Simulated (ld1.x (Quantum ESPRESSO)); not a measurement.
# Pseudopotential generation for Au: TM, PBEsol, part 2 of 2

Aim: build the potential from the settings below, then test how well it stands in for the atom: other configurations, scattering, ghost states and the plane-wave cutoff that it needs.

ld1.x (Quantum ESPRESSO) 7.5; PBEsol, scalar-relativistic. Earlier steps stand in the parts before.

## (3) Testing the new file in other configurations

Au.test.in

```
 &input
   title='Au', zed=79., rel=1, dft='PBESOL', iswitch=2,
   config='[Xe] 4f14 5d10 6s1 6p0'
 /
 &test
   file_pseudo='Au.UPF', nconf=8,
   configts(1)='5s2 5p6 5d10 6s1 6p0',
   configts(2)='5s2 5p6 5d10 6s0 6p0',
   configts(3)='5s2 5p6 5d9 6s0 6p0',
   configts(4)='5s2 5p6 5d8 6s0 6p0',
   configts(5)='5s2 5p6 5d10 6s0 6p1',
   configts(6)='5s2 5p6 5d7 6s0 6p0',
   configts(7)='5s2 5p6 5d9 6s1 6p0',
   configts(8)='5s2 5p5 5d10 6s1 6p0'
 /
```

On the command line:

```bash
ld1.x < Au.test.in > Au.test.out
```

Au.test.out, the pseudopotential blocks, each with the warnings that came before it:

```text
     ---------------------- Testing the pseudopotential ----------------------

     Au
     scalar relativistic calculation

     atomic number is 79.00   valence charge is 19.00
     dft =PBESOL   lsd =0 sic =0 latt =0  beta=0.20 tr2=1.0E-14
     mesh =1279 r(mesh) = 100.03820 xmin = -7.00 dx = 0.01250

     n l     nl             e AE (Ry)        e PS (Ry)    De AE-PS (Ry)
     1 0     5S   1( 2.00)       -7.96994       -7.96993       -0.00001
     2 1     5P   1( 6.00)       -4.39553       -4.39558        0.00005
     3 2     5D   1(10.00)       -0.50724       -0.50724        0.00000
     2 0     6S   1( 1.00)       -0.42628       -0.39004       -0.03625  !
     3 1     6P   1( 0.00)       -0.05160       -0.04626       -0.00534  !

     eps = 4.9E-15  iter = 75

     Etot =  -38013.230814 Ry,  -19006.615407 Ha, -517196.353070 eV
     Etotps =  -272.461691 Ry,    -136.230845 Ha,   -3707.030152 eV

     Ekin =      84.692924 Ry,      42.346462 Ha,    1152.305929 eV
     Encl =    -565.895568 Ry,    -282.947784 Ha,   -7699.401434 eV
     Ehrt =     232.421214 Ry,     116.210607 Ha,    3162.251716 eV
     Ecxc =     -24.991529 Ry,     -12.495764 Ha,    -340.027074 eV
     Epseu=       1.311268 Ry,       0.655634 Ha,      17.840711 eV

     ---------------------- End of pseudopotential test ----------------------

     Warning: convergence not achieved
     ---------------------- Testing the pseudopotential ----------------------

     Au
     scalar relativistic calculation

     atomic number is 79.00   valence charge is 19.00
     dft =PBESOL   lsd =0 sic =0 latt =0  beta=0.20 tr2=1.0E-14
     mesh =1279 r(mesh) = 100.03820 xmin = -7.00 dx = 0.01250

     n l     nl             e AE (Ry)        e PS (Ry)    De AE-PS (Ry)
     1 0     5S   1( 2.00)       -8.59552       -8.57850       -0.01701  !
     2 1     5P   1( 6.00)       -5.02497       -5.00767       -0.01729  !
     3 2     5D   1(10.00)       -1.12868       -1.11320       -0.01548  !
     2 0     6S   1( 0.00)       -0.97196       -0.91746       -0.05450  !
     3 1     6P   1( 0.00)       -0.48608       -0.46632       -0.01976  !

     eps = 9.2E-13  iter =201

     Etot =  -38012.537066 Ry,  -19006.268533 Ha, -517186.914144 eV
     Etotps =  -271.813013 Ry,    -135.906507 Ha,   -3698.204446 eV
     dEtot_ae =       0.693748 Ry
     dEtot_ps =       0.648677 Ry,   Delta E=       0.045071 Ry

     Ekin =      85.051410 Ry,      42.525705 Ha,    1157.183380 eV
     Encl =    -554.477284 Ry,    -277.238642 Ha,   -7544.047769 eV
     Ehrt =     221.091443 Ry,     110.545721 Ha,    3008.102323 eV
     Ecxc =     -24.622614 Ry,     -12.311307 Ha,    -335.007725 eV
     Epseu=       1.144032 Ry,       0.572016 Ha,      15.565344 eV

     ---------------------- End of pseudopotential test ----------------------

     Warning: convergence not achieved
     ---------------------- Testing the pseudopotential ----------------------

     Au
     scalar relativistic calculation

     atomic number is 79.00   valence charge is 19.00
     dft =PBESOL   lsd =0 sic =0 latt =0  beta=0.20 tr2=1.0E-14
     mesh =1279 r(mesh) = 100.03820 xmin = -7.00 dx = 0.01250

     n l     nl             e AE (Ry)        e PS (Ry)    De AE-PS (Ry)
     1 0     5S   1( 2.00)       -9.56027       -9.54033       -0.01994  !
     2 1     5P   1( 6.00)       -5.97702       -5.95686       -0.02017  !
     3 2     5D   1( 9.00)       -2.01124       -1.99297       -0.01827  !
     2 0     6S   1( 0.00)       -1.67248       -1.60158       -0.07090  !
     3 1     6P   1( 0.00)       -1.06545       -1.03284       -0.03261  !

     eps = 2.3E-13  iter =201

     Etot =  -38010.976112 Ry,  -19005.488056 Ha, -517165.676280 eV
     Etotps =  -270.268779 Ry,    -135.134389 Ha,   -3677.194066 eV
     dEtot_ae =       2.254702 Ry
     dEtot_ps =       2.192912 Ry,   Delta E=       0.061791 Ry

     Ekin =      83.504751 Ry,      41.752375 Ha,    1136.140014 eV
     Encl =    -536.029317 Ry,    -268.014659 Ha,   -7293.050396 eV
     Ehrt =     204.840043 Ry,     102.420021 Ha,    2786.990764 eV
     Ecxc =     -23.731808 Ry,     -11.865904 Ha,    -322.887703 eV
     Epseu=       1.147553 Ry,       0.573777 Ha,      15.613254 eV

     ---------------------- End of pseudopotential test ----------------------

     ---------------------- Testing the pseudopotential ----------------------

     Au
     scalar relativistic calculation

     atomic number is 79.00   valence charge is 19.00
     dft =PBESOL   lsd =0 sic =0 latt =0  beta=0.20 tr2=1.0E-14
     mesh =1279 r(mesh) = 100.03820 xmin = -7.00 dx = 0.01250

     n l     nl             e AE (Ry)        e PS (Ry)    De AE-PS (Ry)
     1 0     5S   1( 2.00)      -10.63652      -10.61564       -0.02089  !
     2 1     5P   1( 6.00)       -7.03417       -7.01234       -0.02183  !
     3 2     5D   1( 8.00)       -2.98828       -2.96807       -0.02022  !
     2 0     6S   1( 0.00)       -2.44354       -2.35475       -0.08879  !
     3 1     6P   1( 0.00)       -1.72646       -1.67849       -0.04797  !

     eps = 9.4E-15  iter = 74

     Etot =  -38008.483989 Ry,  -19004.241994 Ha, -517131.769223 eV
     Etotps =  -267.795402 Ry,    -133.897701 Ha,   -3643.542059 eV
     dEtot_ae =       4.746825 Ry
     dEtot_ps =       4.666289 Ry,   Delta E=       0.080536 Ry

     Ekin =      81.306396 Ry,      40.653198 Ha,    1106.229877 eV
     Encl =    -515.306735 Ry,    -257.653367 Ha,   -7011.105294 eV
     Ehrt =     187.746627 Ry,      93.873313 Ha,    2554.422990 eV
     Ecxc =     -22.696228 Ry,     -11.348114 Ha,    -308.797919 eV
     Epseu=       1.154538 Ry,       0.577269 Ha,      15.708288 eV

     ---------------------- End of pseudopotential test ----------------------

     Warning: convergence not achieved
     ---------------------- Testing the pseudopotential ----------------------

     Au
     scalar relativistic calculation

     atomic number is 79.00   valence charge is 19.00
     dft =PBESOL   lsd =0 sic =0 latt =0  beta=0.20 tr2=1.0E-14
     mesh =1279 r(mesh) = 100.03820 xmin = -7.00 dx = 0.01250

     n l     nl             e AE (Ry)        e PS (Ry)    De AE-PS (Ry)
     1 0     5S   1( 2.00)       -8.13164       -8.12752       -0.00413
     2 1     5P   1( 6.00)       -4.55917       -4.55463       -0.00454
     3 2     5D   1(10.00)       -0.66373       -0.66020       -0.00353
     2 0     6S   1( 0.00)       -0.54287       -0.50235       -0.04052  !
     3 1     6P   1( 1.00)       -0.13269       -0.12542       -0.00727  !

     eps = 3.0E-12  iter =201

     Etot =  -38012.838304 Ry,  -19006.419152 Ha, -517191.012703 eV
     Etotps =  -272.101108 Ry,    -136.050554 Ha,   -3702.124179 eV
     dEtot_ae =       0.392510 Ry
     dEtot_ps =       0.360582 Ry,   Delta E=       0.031927 Ry

     Ekin =      85.117569 Ry,      42.558785 Ha,    1158.083524 eV
     Encl =    -562.997131 Ry,    -281.498566 Ha,   -7659.966198 eV
     Ehrt =     229.472424 Ry,     114.736212 Ha,    3122.131376 eV
     Ecxc =     -24.835259 Ry,     -12.417630 Ha,    -337.900913 eV
     Epseu=       1.141289 Ry,       0.570645 Ha,      15.528033 eV

     ---------------------- End of pseudopotential test ----------------------

     Warning: convergence not achieved
     ---------------------- Testing the pseudopotential ----------------------

     Au
     scalar relativistic calculation

     atomic number is 79.00   valence charge is 19.00
     dft =PBESOL   lsd =0 sic =0 latt =0  beta=0.20 tr2=1.0E-14
     mesh =1279 r(mesh) = 100.03820 xmin = -7.00 dx = 0.01250

     n l     nl             e AE (Ry)        e PS (Ry)    De AE-PS (Ry)
     1 0     5S   1( 2.00)      -11.80395      -11.78442       -0.01953  !
     2 1     5P   1( 6.00)       -8.17651       -8.15426       -0.02225  !
     3 2     5D   1( 7.00)       -4.04343       -4.02218       -0.02125  !
     2 0     6S   1( 0.00)       -3.27381       -3.16553       -0.10828  !
     3 1     6P   1( 0.00)       -2.45371       -2.38714       -0.06657  !

     eps = 1.1E-12  iter =201

     Etot =  -38004.975084 Ry,  -19002.487542 Ha, -517084.028135 eV
     Etotps =  -264.306344 Ry,    -132.153172 Ha,   -3596.071009 eV
     dEtot_ae =       8.255730 Ry
     dEtot_ps =       8.155347 Ry,   Delta E=       0.100384 Ry

     Ekin =      78.467459 Ry,      39.233729 Ha,    1067.604164 eV
     Encl =    -492.687542 Ry,    -246.343771 Ha,   -6703.355504 eV
     Ehrt =     170.293443 Ry,      85.146721 Ha,    2316.960320 eV
     Ecxc =     -21.545095 Ry,     -10.772547 Ha,    -293.135948 eV
     Epseu=       1.165392 Ry,       0.582696 Ha,      15.855960 eV

     ---------------------- End of pseudopotential test ----------------------

     Warning: convergence not achieved
     ---------------------- Testing the pseudopotential ----------------------

     Au
     scalar relativistic calculation

     atomic number is 79.00   valence charge is 19.00
     dft =PBESOL   lsd =0 sic =0 latt =0  beta=0.20 tr2=1.0E-14
     mesh =1279 r(mesh) = 100.03820 xmin = -7.00 dx = 0.01250

     n l     nl             e AE (Ry)        e PS (Ry)    De AE-PS (Ry)
     1 0     5S   1( 2.00)       -8.83415       -8.83233       -0.00182
     2 1     5P   1( 6.00)       -5.24960       -5.24797       -0.00163
     3 2     5D   1( 9.00)       -1.30155       -1.29955       -0.00200
     2 0     6S   1( 1.00)       -1.05805       -1.00634       -0.05171  !
     3 1     6P   1( 0.00)       -0.53816       -0.52134       -0.01681  !

     eps = 9.8E-13  iter =201

     Etot =  -38012.337452 Ry,  -19006.168726 Ha, -517184.198260 eV
     Etotps =  -271.569456 Ry,    -135.784728 Ha,   -3694.890683 eV
     dEtot_ae =       0.893362 Ry
     dEtot_ps =       0.892235 Ry,   Delta E=       0.001128 Ry

     Ekin =      83.401966 Ry,      41.700983 Ha,    1134.741555 eV
     Encl =    -549.348960 Ry,    -274.674480 Ha,   -7474.273372 eV
     Ehrt =     217.195987 Ry,     108.597993 Ha,    2955.101943 eV
     Ecxc =     -24.192781 Ry,     -12.096391 Ha,    -329.159559 eV
     Epseu=       1.374333 Ry,       0.687166 Ha,      18.698749 eV

     ---------------------- End of pseudopotential test ----------------------

     Warning: convergence not achieved
     ---------------------- Testing the pseudopotential ----------------------

     Au
     scalar relativistic calculation

     atomic number is 79.00   valence charge is 19.00
     dft =PBESOL   lsd =0 sic =0 latt =0  beta=0.20 tr2=1.0E-14
     mesh =1279 r(mesh) = 100.03820 xmin = -7.00 dx = 0.01250

     n l     nl             e AE (Ry)        e PS (Ry)    De AE-PS (Ry)
     1 0     5S   1( 2.00)       -8.97345       -8.98636        0.01291  !
     2 1     5P   1( 5.00)       -5.36522       -5.36710        0.00189
     3 2     5D   1(10.00)       -1.36739       -1.36571       -0.00169
     2 0     6S   1( 1.00)       -1.07129       -1.01757       -0.05372  !
     3 1     6P   1( 0.00)       -0.54185       -0.52361       -0.01824  !

     eps = 2.1E-13  iter =201

     Etot =  -38008.369889 Ry,  -19004.184944 Ha, -517130.216812 eV
     Etotps =  -267.594255 Ry,    -133.797128 Ha,   -3640.805318 eV
     dEtot_ae =       4.860925 Ry
     dEtot_ps =       4.867435 Ry,   Delta E=      -0.006510 Ry

     Ekin =      85.496571 Ry,      42.748285 Ha,    1163.240104 eV
     Encl =    -546.062161 Ry,    -273.031081 Ha,   -7429.554193 eV
     Ehrt =     215.533906 Ry,     107.766953 Ha,    2932.488188 eV
     Ecxc =     -24.003257 Ry,     -12.001629 Ha,    -326.580954 eV
     Epseu=       1.440686 Ry,       0.720343 Ha,      19.601537 eV

     ---------------------- End of pseudopotential test ----------------------
```

Excitation and ionisation energies from 5s2 5p6 5d10 6s1 6p0, with the error of the potential. A star marks tests that logged a warning.

| valence configuration | charge | ΔE all-electron (eV) | error AE − PS (meV) |
| --- | --- | --- | --- |
| 5s2 5p6 5d10 6s0 6p0 * | +1 | 9.439 | +613 |
| 5s2 5p6 5d9 6s0 6p0 * | +2 | 30.677 | +841 |
| 5s2 5p6 5d8 6s0 6p0 | +3 | 64.584 | +1096 |
| 5s2 5p6 5d10 6s0 6p1 * | 0 | 5.340 | +434 |
| 5s2 5p6 5d7 6s0 6p0 * | +4 | 112.325 | +1366 |
| 5s2 5p6 5d9 6s1 6p0 * | +1 | 12.155 | +15 |
| 5s2 5p5 5d10 6s1 6p0 * | +1 | 66.136 | -89 |

## (4) Logarithmic derivatives

Taken from the files of the generation run. The phase is arctan(r·u′/u) with u = r·R, unwrapped, with energies in Ry. A pole is an energy at which the radial function vanishes at the test radius. The pseudo phase is shifted by a multiple of π to meet the all-electron one at the reference energy. Levels narrower than the energy grid can be missing from the poles. The last column is the largest difference on the grid between −1 and +1 Ry.

| channel | radius (bohr) | reference (Ry) | poles AE | poles PS | window around the reference with phases within 0.05 rad (Ry) | largest difference near zero (rad) |
| --- | --- | --- | --- | --- | --- | --- |
| s | 1.71 | -7.97 | -7.55 | -7.54 | below -0.6 | 0.153 |
| p | 1.71 | -4.40 | -3.44 | -3.42 | below 1.7 | 0.029 |
| d | 1.71 | -0.51 | 2.05 | 2.03 | the whole range | 0.001 |

Phases (rad) along the scan:

| E (Ry) | s AE | s PS | p AE | p PS |
| --- | --- | --- | --- | --- |
| -10.00 | 1.286 | 1.288 | 1.345 | 1.346 |
| -9.52 | 1.242 | 1.245 | 1.334 | 1.336 |
| -9.04 | 1.147 | 1.151 | 1.322 | 1.324 |
| -8.56 | 0.757 | 0.765 | 1.307 | 1.309 |
| -8.08 | -1.171 | -1.171 | 1.288 | 1.290 |
| -7.60 | -1.555 | -1.554 | 1.264 | 1.266 |
| -7.12 | -1.652 | -1.651 | 1.229 | 1.233 |
| -6.64 | -1.699 | -1.697 | 1.178 | 1.183 |
| -6.16 | -1.730 | -1.727 | 1.091 | 1.097 |
| -5.68 | -1.754 | -1.750 | 0.905 | 0.914 |
| -5.20 | -1.774 | -1.770 | 0.336 | 0.350 |
| -4.72 | -1.794 | -1.788 | -0.859 | -0.857 |
| -4.24 | -1.813 | -1.806 | -1.342 | -1.342 |
| -3.76 | -1.834 | -1.825 | -1.509 | -1.508 |
| -3.28 | -1.856 | -1.845 | -1.593 | -1.590 |
| -2.80 | -1.881 | -1.868 | -1.646 | -1.642 |
| -2.32 | -1.911 | -1.893 | -1.685 | -1.679 |
| -1.84 | -1.945 | -1.923 | -1.716 | -1.708 |
| -1.36 | -1.988 | -1.958 | -1.744 | -1.734 |
| -0.88 | -2.042 | -2.001 | -1.770 | -1.758 |
| -0.40 | -2.112 | -2.056 | -1.796 | -1.781 |
| 0.08 | -2.208 | -2.126 | -1.824 | -1.804 |
| 0.56 | -2.345 | -2.221 | -1.855 | -1.829 |
| 1.04 | -2.544 | -2.354 | -1.890 | -1.857 |
| 1.52 | -2.836 | -2.545 | -1.932 | -1.887 |
| 2.00 | -3.214 | -2.818 | -1.983 | -1.923 |
| 2.48 | -3.598 | -3.171 | -2.049 | -1.965 |
| 2.96 | -3.898 | -3.538 | -2.137 | -2.017 |
| 3.44 | -4.105 | -3.840 | -2.260 | -2.083 |
| 3.92 | -4.246 | -4.055 | -2.441 | -2.168 |
| 4.40 | -4.345 | -4.204 | -2.710 | -2.284 |
| 4.88 | -4.417 | -4.309 | -3.080 | -2.445 |

## (5) Plane-wave convergence, by spherical Bessel functions

This step uses the generator's waves and projectors in a separate script. Basis: spherical Bessel functions vanishing at 20 bohr, q² up to the cutoff; potential fixed at the reference.

All-electron valence levels (Ry): 5s -7.9699, 6s -0.4263, 5p -4.3955, 6p -0.0516, 5d -0.5072. The lowest levels of each channel (Ry) by cutoff; the last column sums, over occupied levels, occupation times the distance from the level at 400 Ry. A positive value at high cutoff is not a bound level.

| cutoff (Ry) | s #1 | s #2 | p #1 | p #2 | p #3 | d #1 | f #1 | Σ f·Δε (mRy) |
| --- | --- | --- | --- | --- | --- | --- | --- | --- |
| 8 | -7.6261 | -0.3380 | -2.9831 | -0.0075 | 0.0759 | 0.0532 | 0.1151 | 14818.9 |
| 15 | -7.8163 | -0.3667 | -4.1712 | -0.1144 | 0.0473 | -0.1772 | 0.1151 | 4977.3 |
| 30 | -7.9266 | -0.3827 | -37.1470 | -4.0923 | -0.0261 | -0.4819 | 0.1151 | 2167.0 |
| 45 | -7.9638 | -0.3888 | -101.1189 | -4.3317 | -0.0408 | -0.5066 | 0.1151 | 403.0 |
| 60 | -7.9654 | -0.3891 | -129.1469 | -4.3825 | -0.0449 | -0.5069 | 0.1151 | 92.2 |
| 90 | -7.9698 | -0.3900 | -135.0018 | -4.3914 | -0.0457 | -0.5072 | 0.1151 | 25.8 |
| 120 | -7.9699 | -0.3900 | -141.5405 | -4.3947 | -0.0460 | -0.5072 | 0.1151 | 5.8 |
| 140 | -7.9699 | -0.3900 | -143.1626 | -4.3954 | -0.0461 | -0.5072 | 0.1151 | 1.3 |
| 160 | -7.9699 | -0.3900 | -143.3682 | -4.3955 | -0.0461 | -0.5072 | 0.1151 | 0.9 |
| 200 | -7.9699 | -0.3900 | -143.6577 | -4.3955 | -0.0461 | -0.5072 | 0.1151 | 0.3 |
| 400 | -7.9699 | -0.3900 | -143.8244 | -4.3956 | -0.0461 | -0.5072 | 0.1151 | 0.0 |

The sum stays within 10 mRy from 120 Ry and within 1 mRy from 160 Ry. The sum leaves out empty levels, which can need more. Ghost test: ghost state, bound below the all-electron valence or empty levels of the same l: p at -1956.8 eV.

## (6) Summary of results

This closing draws on all 2 parts.

```
                                                quantity                                                               value
               cutoffs for 10 and 1 mRy, occupied levels                                                   120 Ry and 160 Ry
                                            bound ghosts                                                    p at -1956.83 eV
                       largest miss of a reference level                                                        493 meV (6s)
                            largest test error (AE − PS)  +1366 meV, for 5s2 5p6 5d7 6s0 6p0 (one of 6 tests with a warning)
largest phase difference near zero energy, channels read                                                           0.153 rad
```

What this shows: It has a bound ghost (p), a state that the atom doesn't have, and that rules the file out. Already in the reference configuration the 6s level is off by 493 meV; it has no partial wave or projector of its own. By total energies transferability is poor: the largest error is 1366 meV on 112.3 eV, for 5s2 5p6 5d7 6s0 6p0. That test lies far up in energy; among those under 40 eV, nearer to bonding, the largest error is 841 meV. The potential is hard: the looser tolerance needs 120 Ry. The slowest occupied level is 5p: taken alone it needs 120 Ry to come within 1 mRy, against 80 Ry for 5s. Of the channels read, s scatters worst near zero energy, by up to 0.15 rad. 

Run time: the run behind this took 3.4 s on one thread of Arm Neoverse V2. The machine was shared with other jobs.
